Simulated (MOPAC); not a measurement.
# C4H10O2Se (SMILES CC[Se](=O)COC): a chain of runs, part 2 of 3

MOPAC 23.2.5. The steps go on from the part before.

## 4. The charge distribution at PM7 (COSMO acetonitrile) (run 3)

Contents of job.mop:

```
pm7 density mullik eps=35.7 1scf disp threads=1 aux(precision=6)
C4H10O2Se

C 0.000000 1 0.000000 1 0.000000 1
C 1.504094 1 0.000000 1 0.000000 1
Se 2.221715 1 1.864657 1 0.000000 1
O 3.813589 1 1.463870 1 0.364045 1
C 1.675250 1 2.492150 1 1.803959 1
O 1.292621 1 1.308819 1 2.436732 1
C 0.936012 1 1.486297 1 3.800656 1
H -0.416239 1 0.598886 1 -0.823512 1
H -0.396552 1 -1.019779 1 -0.104286 1
H -0.411545 1 0.414365 1 0.932329 1
H 1.945212 1 -0.510927 1 0.861278 1
H 1.943045 1 -0.401889 1 -0.920472 1
H 0.840655 1 3.180938 1 1.658020 1
H 2.541841 1 2.967936 1 2.266202 1
H 0.660327 1 0.476236 1 4.125325 1
H 1.788064 1 1.855845 1 4.378909 1
H 0.081748 1 2.162710 1 3.894666 1
```

Launch:

```
$ mopac job.mop
```

job.out:

```text
MOPAC v23.2.5
PM7 CALCULATION RESULTS

 *  PM7        - The PM7 Hamiltonian to be used
 *  EPS=35.7   - USE COSMO IMPLICIT SOLVATION MODEL
 *  1SCF       - DO 1 SCF AND THEN STOP
 *  THREADS=1  - MULTI-THREADING NOT USED
 *  AUX        - OUTPUT AUXILIARY INFORMATION
 *  DENSITY    - FINAL DENSITY MATRIX TO BE PRINTED
 *  DISP       - PRINT DISPERSION AND HYDROGEN BOND ENERGIES
 *  MULLIK     - THE MULLIKEN ANALYSIS TO BE PERFORMED
pm7 density mullik eps=35.7 1scf disp threads=1 aux(precision=6)
 C4H10O2Se

   ATOM   CHEMICAL          X               Y               Z
  NUMBER   SYMBOL      (ANGSTROMS)     (ANGSTROMS)     (ANGSTROMS)

     1       C          0.00000000  *   0.00000000  *   0.00000000  *
     2       C          1.50409400  *   0.00000000  *   0.00000000  *
     3      Se          2.22171500  *   1.86465700  *   0.00000000  *
     4       O          3.81358900  *   1.46387000  *   0.36404500  *
     5       C          1.67525000  *   2.49215000  *   1.80395900  *
     6       O          1.29262100  *   1.30881900  *   2.43673200  *
     7       C          0.93601200  *   1.48629700  *   3.80065600  *
     8       H         -0.41623900  *   0.59888600  *  -0.82351200  *
     9       H         -0.39655200  *  -1.01977900  *  -0.10428600  *
    10       H         -0.41154500  *   0.41436500  *   0.93232900  *
    11       H          1.94521200  *  -0.51092700  *   0.86127800  *
    12       H          1.94304500  *  -0.40188900  *  -0.92047200  *
    13       H          0.84065500  *   3.18093800  *   1.65802000  *
    14       H          2.54184100  *   2.96793600  *   2.26620200  *
    15       H          0.66032700  *   0.47623600  *   4.12532500  *
    16       H          1.78806400  *   1.85584500  *   4.37890900  *
    17       H          0.08174800  *   2.16271000  *   3.89466600  *

          CARTESIAN COORDINATES

    NO.       ATOM           X           Y           Z

     1         C          0.0000      0.0000      0.0000
     2         C          1.5041      0.0000      0.0000
     3        Se          2.2217      1.8647      0.0000
     4         O          3.8136      1.4639      0.3640
     5         C          1.6753      2.4922      1.8040
     6         O          1.2926      1.3088      2.4367
     7         C          0.9360      1.4863      3.8007
     8         H         -0.4162      0.5989     -0.8235
     9         H         -0.3966     -1.0198     -0.1043
    10         H         -0.4115      0.4144      0.9323
    11         H          1.9452     -0.5109      0.8613
    12         H          1.9430     -0.4019     -0.9205
    13         H          0.8407      3.1809      1.6580
    14         H          2.5418      2.9679      2.2662
    15         H          0.6603      0.4762      4.1253
    16         H          1.7881      1.8558      4.3789
    17         H          0.0817      2.1627      3.8947

           Empirical Formula: C4 H10 O2 Se  =    17 atoms

      MOLECULAR POINT GROUP   :   C1

      RHF CALCULATION, NO. OF DOUBLY OCCUPIED LEVELS = 22

 -------------------------------------------------------------------------------
 pm7 density mullik eps=35.7 1scf disp threads=1 aux(precision=6)
 C4H10O2Se

     1SCF WAS SPECIFIED, SO BFGS WAS NOT USED
     SCF FIELD WAS ACHIEVED

                              PM7 CALCULATION

          FINAL HEAT OF FORMATION =        -83.17462 KCAL/MOL =    -348.00262 KJ/MOL

          TOTAL ENERGY            =     -31718.02522 KCAL/MOL = ELECTRONIC ENERGY + CORE-CORE REPULSION + SOLVATION ENERGY
          ENERGY OF ATOMS         =      31636.10270 KCAL/MOL
                              SUM =        -81.92252 KCAL/MOL
          DISPERSION ENERGY       =         -1.25210 KCAL/MOL
                              SUM =        -83.17462 KCAL/MOL = FINAL HEAT OF FORMATION

          VAN DER WAALS AREA      =        159.61 SQUARE ANGSTROMS

          TOTAL ENERGY            =      -1375.42375 EV
          ELECTRONIC ENERGY       =      -1622.76107 EV
          CORE-CORE REPULSION     =        247.33732 EV

          DIELECTRIC ENERGY       =         -1.20587 EV
          COSMO AREA              =        159.61 SQUARE ANGSTROMS
          COSMO VOLUME            =        158.56 CUBIC ANGSTROMS

          IONIZATION POTENTIAL    =          8.570119 EV
          HOMO LUMO ENERGIES (EV) =         -8.570  0.205
          NO. OF FILLED LEVELS    =         22
          MOLECULAR WEIGHT        =        169.0818         POINT GROUP:  C1

          MOLECULAR DIMENSIONS (Angstroms)

            Atom       Atom       Distance
            H    16    H     8     5.78827
            O     4    H    17     4.82241
            H     9    H    13     3.66397

          SCF CALCULATIONS        =          2

          WALL-CLOCK TIME         =      0.023 SECONDS
          COMPUTATION TIME        =      0.023 SECONDS

   ATOM   CHEMICAL          X               Y               Z
  NUMBER   SYMBOL      (ANGSTROMS)     (ANGSTROMS)     (ANGSTROMS)

     1       C          0.00000000  *   0.00000000  *   0.00000000  *
     2       C          1.50409400  *   0.00000000  *   0.00000000  *
     3      Se          2.22171500  *   1.86465700  *   0.00000000  *
     4       O          3.81358900  *   1.46387000  *   0.36404500  *
     5       C          1.67525000  *   2.49215000  *   1.80395900  *
     6       O          1.29262100  *   1.30881900  *   2.43673200  *
     7       C          0.93601200  *   1.48629700  *   3.80065600  *
     8       H         -0.41623900  *   0.59888600  *  -0.82351200  *
     9       H         -0.39655200  *  -1.01977900  *  -0.10428600  *
    10       H         -0.41154500  *   0.41436500  *   0.93232900  *
    11       H          1.94521200  *  -0.51092700  *   0.86127800  *
    12       H          1.94304500  *  -0.40188900  *  -0.92047200  *
    13       H          0.84065500  *   3.18093800  *   1.65802000  *
    14       H          2.54184100  *   2.96793600  *   2.26620200  *
    15       H          0.66032700  *   0.47623600  *   4.12532500  *
    16       H          1.78806400  *   1.85584500  *   4.37890900  *
    17       H          0.08174800  *   2.16271000  *   3.89466600  *

                             CARTESIAN COORDINATES

   1    C        0.000000000     0.000000000     0.000000000
   2    C        1.504094000     0.000000000     0.000000000
   3   Se        2.221715000     1.864657000     0.000000000
   4    O        3.813589000     1.463870000     0.364045000
   5    C        1.675250000     2.492150000     1.803959000
   6    O        1.292621000     1.308819000     2.436732000
   7    C        0.936012000     1.486297000     3.800656000
   8    H       -0.416239000     0.598886000    -0.823512000
   9    H       -0.396552000    -1.019779000    -0.104286000
  10    H       -0.411545000     0.414365000     0.932329000
  11    H        1.945212000    -0.510927000     0.861278000
  12    H        1.943045000    -0.401889000    -0.920472000
  13    H        0.840655000     3.180938000     1.658020000
  14    H        2.541841000     2.967936000     2.266202000
  15    H        0.660327000     0.476236000     4.125325000
  16    H        1.788064000     1.855845000     4.378909000
  17    H        0.081748000     2.162710000     3.894666000

           Empirical Formula: C4 H10 O2 Se  =    17 atoms

      MOLECULAR POINT GROUP   :   C1

                  EIGENVALUES
 -29.66018 -27.20011 -25.47994 -24.18858 -22.90999 -21.35127 -19.88833 -16.46083
 -16.04687 -15.66401 -14.57838 -14.26802 -13.51256 -13.32997 -12.33465 -11.97414
 -11.30367 -11.22859 -10.80249 -10.01938  -9.12525  -8.57012   0.20514   0.70102
   1.00704   2.53542   4.60547   4.79990   5.73417   5.83298   5.88695   5.93329
   5.94939   6.18349   6.28525   6.52020   6.65307   7.20013

              NET ATOMIC CHARGES AND DIPOLE CONTRIBUTIONS

  ATOM NO.   TYPE          CHARGE      No. of ELECS.   s-Pop       p-Pop
    1          C          -0.448515        4.4485     1.04859     3.39993
    2          C          -0.315204        4.3152     1.08165     3.23355
    3         Se           1.101631        4.8984     1.90334     2.99503
    4          O          -1.070164        7.0702     1.91661     5.15356
    5          C          -0.159509        4.1595     1.11817     3.04134
    6          O          -0.398728        6.3987     1.87804     4.52069
    7          C          -0.213382        4.2134     1.08465     3.12873
    8          H           0.157293        0.8427     0.84271
    9          H           0.152319        0.8477     0.84768
   10          H           0.159292        0.8407     0.84071
   11          H           0.164288        0.8357     0.83571
   12          H           0.164217        0.8358     0.83578
   13          H           0.147818        0.8522     0.85218
   14          H           0.150387        0.8496     0.84961
   15          H           0.146024        0.8540     0.85398
   16          H           0.132798        0.8672     0.86720
   17          H           0.129434        0.8706     0.87057
 DIPOLE           X         Y         Z       TOTAL
 POINT-CHG.    -8.607     2.971    -0.925     9.152
 HYBRID         0.439    -0.714     0.873     1.210
 SUM           -8.168     2.257    -0.052     8.474

                     DENSITY MATRIX IS

               S  C  1   PX  C  1   PY  C  1   PZ  C  1    S  C  2   PX  C  2
 ------------------------------------------------------------------------------
  S  C    1   1.048590
 PX  C    1  -0.047791   1.026377
 PY  C    1   0.003066  -0.004067   1.179598
 PZ  C    1  -0.000488  -0.002661   0.000161   1.193951
  S  C    2   0.227447   0.468938   0.020062   0.001183   1.081653
 PX  C    2  -0.441941  -0.726571   0.010430  -0.000135   0.034833   1.017669
 PY  C    2   0.000267   0.017875   0.120476   0.002565  -0.045951  -0.048528
 PZ  C    2   0.001242   0.002646   0.003084   0.077018  -0.002031  -0.000278
  S Se    3  -0.008843  -0.009282  -0.019007   0.003073   0.062031   0.053125
 PX Se    3  -0.021970  -0.026016  -0.017455   0.004591  -0.130668  -0.007673
 PY Se    3   0.006560   0.027298   0.049800   0.004009  -0.364369  -0.262626
 PZ Se    3  -0.005590  -0.004023  -0.014652  -0.003711   0.019627   0.021115
  S  O    4   0.010005   0.012633   0.008652  -0.001331   0.000923  -0.014965
 PX  O    4  -0.037608  -0.047786  -0.028123   0.005537   0.047575   0.056633
 PY  O    4   0.005001  -0.001817  -0.004042  -0.002327   0.103777   0.052159
 PZ  O    4  -0.009271  -0.012710  -0.001957   0.000956  -0.007929   0.000158
  S  C    5  -0.004152  -0.003786  -0.000126  -0.001640   0.012054   0.012055
 PX  C    5   0.002667   0.000404   0.003212  -0.003080   0.000992  -0.001808
 PY  C    5  -0.002469   0.004798  -0.006997  -0.006938   0.000953   0.001012
 PZ  C    5   0.009091   0.004413  -0.004157   0.012163   0.007386   0.002374
  S  O    6  -0.006304   0.004418  -0.003212  -0.009465  -0.015594  -0.009703
 PX  O    6   0.010043  -0.004936   0.005545   0.011909  -0.007250  -0.005638
 PY  O    6  -0.000837   0.002845   0.001158  -0.007936  -0.020462  -0.014270
 PZ  O    6   0.004230  -0.002898   0.000072  -0.000021   0.003475   0.002682
  S  C    7  -0.000381  -0.000302   0.000672   0.000975   0.005162   0.003104
 PX  C    7   0.002889  -0.002103   0.002234   0.005501   0.005777   0.003509
 PY  C    7   0.001009  -0.000627   0.000473   0.001090   0.001869   0.000941
 PZ  C    7  -0.004777   0.004072  -0.004160  -0.010814  -0.020206  -0.012709
  S  H    8   0.499716  -0.290122   0.464834  -0.645472   0.008934   0.000279
  S  H    9   0.498186  -0.278397  -0.793187  -0.082292  -0.007091  -0.018535
  S  H   10   0.497786  -0.287925   0.320899   0.729366   0.009677  -0.004600
  S  H   11   0.004151   0.001337   0.008057  -0.011466   0.525171   0.312069
  S  H   12   0.002587  -0.002142   0.005830   0.013043   0.522538   0.309455
  S  H   13  -0.002111  -0.001862  -0.001620   0.000718   0.008366   0.009255
  S  H   14   0.002972   0.002005   0.000779   0.001151   0.015334   0.007596
  S  H   15  -0.001002   0.001319  -0.000414  -0.001069  -0.004135  -0.002969
  S  H   16  -0.000662  -0.000176  -0.000236  -0.000293  -0.000199   0.000265
  S  H   17  -0.000051  -0.000083   0.000167   0.000495  -0.000408  -0.000256

              PY  C  2   PZ  C  2    S Se  3   PX Se  3   PY Se  3   PZ Se  3
 ------------------------------------------------------------------------------
 PY  C    2   1.036439
 PZ  C    2  -0.010615   1.179443
  S Se    3   0.144983   0.020230   1.903340
 PX Se    3  -0.290882  -0.011094  -0.130427   0.822954
 PY Se    3  -0.756508  -0.030839   0.161828   0.035818   1.091336
 PZ Se    3   0.082828   0.084130  -0.206162  -0.009011  -0.081102   1.080739
  S  O    4   0.012697  -0.004915   0.058715   0.297035  -0.069022   0.060377
 PX  O    4   0.078288   0.023551  -0.198430  -0.756668   0.274476  -0.272806
 PY  O    4   0.203930   0.006889   0.011631   0.257826   0.172874   0.079967
 PZ  O    4  -0.036634  -0.020332   0.009866  -0.242188   0.074946   0.205890
  S  C    5   0.010855  -0.022701   0.053275  -0.103140   0.097653   0.393611
 PX  C    5  -0.007889  -0.022266   0.052861   0.037563   0.057638   0.226250
 PY  C    5   0.018390   0.009913  -0.053934   0.075383   0.011085  -0.325209
 PZ  C    5   0.051482   0.059749  -0.127987   0.191457  -0.194067  -0.675687
  S  O    6  -0.016117  -0.008101   0.003914   0.007062   0.007625  -0.040931
 PX  O    6  -0.008846  -0.003311  -0.001231   0.003740  -0.010271  -0.016004
 PY  O    6  -0.060228  -0.014194   0.019350   0.006439   0.015963  -0.032041
 PZ  O    6  -0.001237  -0.011445   0.012453   0.009866   0.027388  -0.007126
  S  C    7   0.005359   0.001788   0.002097  -0.016769   0.000092   0.067295
 PX  C    7   0.006282   0.002693  -0.000238  -0.012310   0.001015   0.039802
 PY  C    7   0.000436   0.000820   0.002742  -0.000666   0.004842   0.007208
 PZ  C    7  -0.022517  -0.009270  -0.000139   0.032555   0.001065  -0.143269
  S  H    8   0.003311   0.009938  -0.003914  -0.009432   0.033449  -0.012219
  S  H    9  -0.021626  -0.001389   0.019893  -0.020572  -0.094845   0.017238
  S  H   10   0.004273  -0.008561  -0.005451  -0.002623   0.025305  -0.005138
  S  H   11  -0.382321   0.666852   0.017639   0.020820  -0.004519   0.021704
  S  H   12  -0.298545  -0.708568  -0.006919   0.018761  -0.020715  -0.045332
  S  H   13   0.020280   0.003024  -0.015606  -0.040673   0.022360  -0.025512
  S  H   14   0.035633   0.001554   0.007778   0.044155   0.012811  -0.001541
  S  H   15  -0.006767   0.000466  -0.000477   0.004606  -0.004673  -0.023890
  S  H   16   0.000840  -0.000253   0.000143  -0.002533   0.001321   0.006353
  S  H   17   0.001228  -0.000765   0.000388  -0.000653   0.000396   0.005095

               S  O  4   PX  O  4   PY  O  4   PZ  O  4    S  C  5   PX  C  5
 ------------------------------------------------------------------------------
  S  O    4   1.916608
 PX  O    4   0.227981   1.350067
 PY  O    4  -0.057403   0.135134   1.903145
 PZ  O    4   0.051568  -0.110630   0.025928   1.900344
  S  C    5   0.003698   0.026734  -0.029171  -0.117904   1.118172
 PX  C    5  -0.019885   0.068300  -0.029313  -0.049734   0.025586   1.113810
 PY  C    5   0.001736  -0.039648   0.007980   0.079677   0.095019  -0.063205
 PZ  C    5  -0.013770  -0.052020   0.034170   0.198353  -0.037987   0.074474
  S  O    6   0.000801  -0.002789   0.003242   0.009454   0.079509  -0.076964
 PX  O    6  -0.000766   0.003937   0.003106   0.004120   0.113428   0.045973
 PY  O    6   0.000522   0.006628   0.006630   0.005671   0.361839  -0.247852
 PZ  O    6  -0.000886   0.001597  -0.005996   0.005164  -0.169810   0.073451
  S  C    7   0.000060   0.006252  -0.002323  -0.019225   0.018942  -0.007703
 PX  C    7   0.000830   0.000913  -0.001274  -0.011953   0.003914  -0.012005
 PY  C    7  -0.000125   0.000892  -0.001274  -0.001530  -0.029812   0.005718
 PZ  C    7   0.000303  -0.012282   0.006822   0.040403  -0.034706  -0.019846
  S  H    8   0.004465  -0.014662  -0.005543  -0.001410  -0.001913   0.001336
  S  H    9  -0.004060   0.029002   0.021057  -0.000949   0.002681  -0.003050
  S  H   10   0.002753  -0.012098  -0.004744   0.000132   0.005690  -0.003032
  S  H   11  -0.006024   0.030201  -0.012833   0.001642  -0.009161  -0.009906
  S  H   12  -0.001305   0.001474   0.001844   0.014897   0.026353   0.018039
  S  H   13   0.017241  -0.058822   0.011830  -0.000499   0.545885  -0.641301
  S  H   14  -0.009065   0.033525  -0.011289   0.018040   0.545371   0.649098
  S  H   15   0.000004  -0.001207   0.002542   0.006253   0.052624  -0.024775
  S  H   16   0.000361  -0.000709  -0.000391  -0.002331  -0.007290   0.000346
  S  H   17  -0.000107   0.000860  -0.000416  -0.001550  -0.006838   0.002793

              PY  C  5   PZ  C  5    S  O  6   PX  O  6   PY  O  6   PZ  O  6
 ------------------------------------------------------------------------------
 PY  C    5   0.937015
 PZ  C    5   0.110296   0.990511
  S  O    6  -0.213705   0.140111   1.878040
 PX  O    6  -0.195102   0.103748  -0.007297   1.897035
 PY  O    6  -0.579080   0.449097  -0.246669  -0.115755   1.333299
 PZ  O    6   0.263757  -0.004774  -0.122082   0.199407   0.020845   1.290353
  S  C    7  -0.043891  -0.001532   0.071002  -0.092569   0.078553   0.372070
 PX  C    7   0.009535  -0.017895   0.066570   0.047582   0.063182   0.228432
 PY  C    7   0.032150   0.005352  -0.015609   0.015943   0.085846  -0.064872
 PZ  C    7  -0.008042   0.043485  -0.246345   0.201808  -0.232905  -0.746182
  S  H    8   0.000723  -0.001753   0.002082  -0.000295   0.003749  -0.000338
  S  H    9   0.003213   0.004629  -0.001081  -0.002666  -0.006668  -0.000341
  S  H   10  -0.009253  -0.005320   0.004858  -0.019734  -0.009276  -0.014867
  S  H   11   0.007587   0.024842   0.004709   0.006953  -0.015698  -0.010025
  S  H   12  -0.015760  -0.057952   0.005421  -0.000710   0.003658  -0.000887
  S  H   13   0.490407  -0.099470   0.021266   0.082104  -0.052895   0.012360
  S  H   14   0.331057   0.364641   0.026042  -0.081820  -0.027090  -0.037179
  S  H   15  -0.072922   0.048089  -0.020260  -0.001125  -0.014823  -0.003403
  S  H   16   0.010696  -0.001229   0.021268  -0.076492  -0.020791  -0.044603
  S  H   17   0.011520  -0.001244   0.022162   0.076589  -0.046318   0.001999

               S  C  7   PX  C  7   PY  C  7   PZ  C  7    S  H  8    S  H  9
 ------------------------------------------------------------------------------
  S  C    7   1.084651
 PX  C    7  -0.021056   1.125756
 PY  C    7   0.008742   0.005497   1.154747
 PZ  C    7   0.092041   0.080396  -0.016872   0.848228
  S  H    8  -0.000901  -0.001036  -0.000141   0.003169   0.842707
  S  H    9   0.000003   0.000285   0.000166  -0.001082   0.035412   0.847681
  S  H   10   0.004099  -0.000564  -0.001806  -0.006818   0.035857   0.036201
  S  H   11   0.001394   0.000512  -0.001056  -0.001859   0.064166  -0.009120
  S  H   12   0.000177  -0.000481   0.000534   0.002567  -0.011885  -0.011855
  S  H   13  -0.004183   0.002689   0.002890   0.004841  -0.000448   0.003828
  S  H   14  -0.008937  -0.004579   0.005476   0.014009   0.000069   0.002055
  S  H   15   0.517094  -0.204877  -0.778828   0.223325   0.000498  -0.000719
  S  H   16   0.525315   0.667731   0.285051   0.411516   0.000037   0.000424
  S  H   17   0.523948  -0.651089   0.523103   0.038570  -0.000193  -0.000032

               S  H 10    S  H 11    S  H 12    S  H 13    S  H 14    S  H 15
 ------------------------------------------------------------------------------
  S  H   10   0.840708
  S  H   11  -0.015107   0.835712
  S  H   12   0.063967   0.025339   0.835783
  S  H   13   0.003488   0.005042   0.000076   0.852182
  S  H   14   0.001929   0.001369  -0.001266  -0.002461   0.849613
  S  H   15   0.003786   0.002998  -0.000685   0.003319   0.004967   0.853976
  S  H   16   0.001477   0.000239   0.001291  -0.005614   0.027787   0.012971
  S  H   17   0.002542   0.000697   0.000814   0.025790  -0.004328   0.015722

               S  H 16    S  H 17
 ------------------------------
  S  H   16   0.867202
  S  H   17   0.004247   0.870566

          ATOMIC ORBITAL ELECTRON POPULATIONS

     Atom    s        px        py        pz
    1  C   1.04859   1.02638   1.17960   1.19395
    2  C   1.08165   1.01767   1.03644   1.17944
    3 Se   1.90334   0.82295   1.09134   1.08074
    4  O   1.91661   1.35007   1.90314   1.90034
    5  C   1.11817   1.11381   0.93702   0.99051
    6  O   1.87804   1.89704   1.33330   1.29035
    7  C   1.08465   1.12576   1.15475   0.84823
    8  H   0.84271
    9  H   0.84768
   10  H   0.84071
   11  H   0.83571
   12  H   0.83578
   13  H   0.85218
   14  H   0.84961
   15  H   0.85398
   16  H   0.86720
   17  H   0.87057

           MULLIKEN POPULATION ANALYSIS

        MULLIKEN POPULATIONS AND CHARGES

      NO.  ATOM   POPULATION      CHARGE
        1    C     4.587188     -0.587188
        2    C     4.413696     -0.413696
        3   Se     4.905046      1.094954
        4    O     7.071607     -1.071607
        5    C     4.248749     -0.248749
        6    O     6.423309     -0.423309
        7    C     4.338608     -0.338608
        8    H     0.795014      0.204986
        9    H     0.802266      0.197734
       10    H     0.792487      0.207513
       11    H     0.783559      0.216441
       12    H     0.785174      0.214826
       13    H     0.801485      0.198515
       14    H     0.797902      0.202098
       15    H     0.807478      0.192522
       16    H     0.820996      0.179004
       17    H     0.825438      0.174562

 *                    *
 * JOB ENDED NORMALLY *
 *                    *

 TOTAL JOB TIME:             0.03 SECONDS

 == MOPAC DONE ==
```

Wall time 0.06 s (1 thread of Arm Neoverse N1, shared host).

Atomic charges (e):

```
atom  program's own  Mulliken
  C1         -0.449    -0.587
  C2         -0.315    -0.414
 Se3         +1.102    +1.095
  O4         -1.070    -1.072
  C5         -0.160    -0.249
  O6         -0.399    -0.423
  C7         -0.213    -0.339
  H8         +0.157    +0.205
  H9         +0.152    +0.198
 H10         +0.159    +0.208
 H11         +0.164    +0.216
 H12         +0.164    +0.215
 H13         +0.148    +0.199
 H14         +0.150    +0.202
 H15         +0.146    +0.193
 H16         +0.133    +0.179
 H17         +0.129    +0.175
```

[end of part 2 of 3]
